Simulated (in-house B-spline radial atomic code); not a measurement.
# Fr³⁺ in a hard spherical wall, part 2 of 2

Wanted: the cost of confining Fr³⁺, radius by radius. More than one configuration is followed.

Calculated with an in-house B-spline radial atomic code; scalar-relativistic (X2C) Hartree-Fock, spin-polarised. Wanted: the cost of confining Fr³⁺, radius by radius. More than one configuration is followed.

**9. Wall at 3.82 bohr, configuration [Kr] 4d10 4f14 5s2 5p5 5d10 6s2 6p4 6d1**

The run's settings:

```ini
Z = 87
electrons = 84.0
configuration = [Kr] 4d10 4f14 5s2 5p5 5d10 6s2 6p4 6d1
hamiltonian = x2c
method = hf
spin_polarised = True
nucleus = fermi
rms_radius = 5.6951
mass_number = 223
atomic_mass = 223.019734241
speed_of_light = 137.035999084
wall_radius = 3.82
```

From the record:

```text
{
  "status": "converged",
  "scf [iteration, energy, orbital gradient]": [
    [1, -24247.9282062, 1.15],
    [2, -24250.0366687, 0.0635],
    [3, -24250.1145288, 0.0277],
    [4, -24250.1256744, 0.0126],
    [5, -24250.1275914, 0.00237],
    [6, -24250.1277185, 0.000339],
    [7, -24250.1277209, 8.66e-05],
    [8, -24250.1277211, 3.01e-05],
    [9, -24250.1277211, 2.92e-06],
    [10, -24250.1277211, 1.63e-07]
  ],
  "energy [hartree]": {"total": -24250.1277211, "kinetic": 28909.2376617, "nuclear": -61842.623484, "coulomb": 9112.86247782, "exact_exchange": -429.604376573},
  "orbitals [hartree, bohr; first row names the columns]": [
    ["name", "occ", "eps", "<r>"],
    ["1s up", 1.0, -3739.4513, 0.01389],
    ["1s down", 1.0, -3739.4294, 0.01389],
    ["2s up", 1.0, -691.34455, 0.061214],
    ["2s down", 1.0, -691.32982, 0.061213],
    ["2p up", 3.0, -588.43109, 0.056437],
    ["2p down", 3.0, -588.40501, 0.056438],
    ["3s up", 1.0, -174.50258, 0.15958],
    ["3s down", 1.0, -174.48176, 0.15958],
    ["3p up", 3.0, -144.95336, 0.16226],
    ["3p down", 3.0, -144.9241, 0.16228],
    ["3d up", 5.0, -115.25824, 0.1484],
    ["3d down", 5.0, -115.24228, 0.14841],
    ["4s up", 1.0, -44.859223, 0.34973],
    ["4s down", 1.0, -44.809858, 0.34984],
    ["4p up", 3.0, -34.980158, 0.37258],
    ["4p down", 3.0, -34.924076, 0.37306],
    ["4d up", 5.0, -23.659261, 0.39002],
    ["4d down", 5.0, -23.623788, 0.38975],
    ["4f up", 7.0, -11.501639, 0.39604],
    ["4f down", 7.0, -11.47665, 0.39544],
    ["5s up", 1.0, -10.562811, 0.75198],
    ["5s down", 1.0, -10.266983, 0.75252],
    ["5p up", 3.0, -7.500185, 0.83983],
    ["5p down", 2.0, -7.3403756, 0.84163],
    ["5d up", 5.0, -3.8060266, 1.0125],
    ["5d down", 5.0, -3.6511534, 1.0141],
    ["6s up", 1.0, -2.4679218, 1.6873],
    ["6s down", 1.0, -2.203939, 1.6693],
    ["6p up", 3.0, -1.6341399, 1.915],
    ["6p down", 1.0, -1.4619061, 1.9206],
    ["6d up", 1.0, -0.70860731, 2.2203]
  ],
  "sum_r [bohr^k]": {"-1": 744.2337, "1": 44.72448, "2": 50.69394},
  "energy_minus_base [hartree]": 6.45269128
}
```

Run time: 0.56 s. Hardware: 1 thread, shared host.

**10. Wall at 1.66 bohr, configuration [Kr] 4d10 4f14 5s2 5p5 5d10 6s2 6p4 6d1**

Changes to the settings of step 9:

```diff
@@ -11,2 +11,2 @@
 speed_of_light = 137.035999084
-wall_radius = 3.82
+wall_radius = 1.66
```

From the record:

```text
{
  "status": "converged",
  "scf [iteration, energy, orbital gradient]": [
    [1, -24203.2031702, 1.19],
    [2, -24205.3435182, 0.296],
    [3, -24206.2459096, 0.0374],
    [4, -24206.2689558, 0.0126],
    [5, -24206.2696252, 0.00532],
    [6, -24206.269883, 0.00154],
    [7, -24206.2699018, 2.39e-05],
    [8, -24206.2699018, 5.81e-06],
    [9, -24206.2699018, 2.74e-07]
  ],
  "energy [hartree]": {"total": -24206.2699018, "kinetic": 29083.4306211, "nuclear": -62270.2765866, "coulomb": 9416.25200788, "exact_exchange": -435.675944195},
  "orbitals [hartree, bohr; first row names the columns]": [
    ["name", "occ", "eps", "<r>"],
    ["1s up", 1.0, -3734.6748, 0.01389],
    ["1s down", 1.0, -3734.6255, 0.01389],
    ["2s up", 1.0, -686.8366, 0.061223],
    ["2s down", 1.0, -686.7895, 0.061222],
    ["2p up", 3.0, -583.90698, 0.056448],
    ["2p down", 3.0, -583.83456, 0.05645],
    ["3s up", 1.0, -170.31312, 0.15965],
    ["3s down", 1.0, -170.26063, 0.15965],
    ["3p up", 3.0, -140.76606, 0.16236],
    ["3p down", 3.0, -140.69492, 0.16238],
    ["3d up", 5.0, -111.02033, 0.14853],
    ["3d down", 5.0, -110.97136, 0.14854],
    ["4s up", 1.0, -41.026815, 0.35042],
    ["4s down", 1.0, -40.912862, 0.35066],
    ["4p up", 3.0, -31.174993, 0.37394],
    ["4p down", 3.0, -31.049595, 0.37468],
    ["4d up", 5.0, -19.860081, 0.39313],
    ["4d down", 5.0, -19.769717, 0.3928],
    ["4f up", 7.0, -7.6905146, 0.40439],
    ["4f down", 7.0, -7.6295756, 0.40346],
    ["5s up", 1.0, -7.659574, 0.75839],
    ["5s down", 1.0, -7.2479892, 0.76188],
    ["5p up", 3.0, -4.6655833, 0.8324],
    ["5p down", 2.0, -4.402462, 0.839],
    ["5d up", 5.0, -0.83496824, 0.92168],
    ["5d down", 5.0, -0.60341294, 0.9221],
    ["6s up", 1.0, 2.6619764, 1.0479],
    ["6s down", 1.0, 3.1428431, 1.0428],
    ["6p up", 3.0, 5.0008445, 1.0319],
    ["6p down", 1.0, 5.3287601, 1.0257],
    ["6d up", 1.0, 8.140514, 0.99236]
  ],
  "sum_r [bohr^k]": {"-1": 749.171, "1": 37.91821, "2": 29.0896},
  "energy_minus_base [hartree]": 50.3105106
}
```

Run time: 0.46 s. Hardware: 1 thread, shared host.

**11. Results**

This closing draws on all 2 parts.

| configuration | radius (bohr) | energy above the free system (eV) | highest level (eV) |
| --- | --- | --- | --- |
| [Xe] 4f14 5d10 6s2 6p4 | 8.35 | below noise | -39.973 (6p down) |
| [Xe] 4f14 5d10 6s2 6p4 | 3.82 | 5.263 | -37.601 (6p down) |
| [Xe] 4f14 5d10 6s2 6p4 | 1.66 | 1027.22 | 145.01 (6p down) |
| [Xe] 4f14 5d10 6s2 6p3 6d1 | 8.35 | 15.205 | -24.503 (6d up) |
| [Xe] 4f14 5d10 6s2 6p3 6d1 | 3.82 | 24.590 | -18.156 (6d up) |
| [Xe] 4f14 5d10 6s2 6p3 6d1 | 1.66 | 1105.72 | 223.37 (6d up) |
| [Kr] 4d10 4f14 5s2 5p5 5d10 6s2 6p4 6d1 | 8.35 | 166.45 | -25.101 (6d up) |
| [Kr] 4d10 4f14 5s2 5p5 5d10 6s2 6p4 6d1 | 3.82 | 175.59 | -19.282 (6d up) |
| [Kr] 4d10 4f14 5s2 5p5 5d10 6s2 6p4 6d1 | 1.66 | 1369.02 | 221.51 (6d up) |

For [Xe] 4f14 5d10 6s2 6p4 the energy above the free reference is below noise at 8.35 bohr and 1027.22 eV at 1.66 bohr. Its highest level passes zero between 3.82 and 1.66 bohr; in smaller spheres the level is positive, pushed up by confinement, and the wall keeps the electron in. Of [Xe] 4f14 5d10 6s2 6p4 and [Xe] 4f14 5d10 6s2 6p3 6d1, the first stays lower at every radius that both share. At 1.66 bohr the lowest of all 3 is [Xe] 4f14 5d10 6s2 6p4. A hard wall is a crude model of an atom's surroundings.
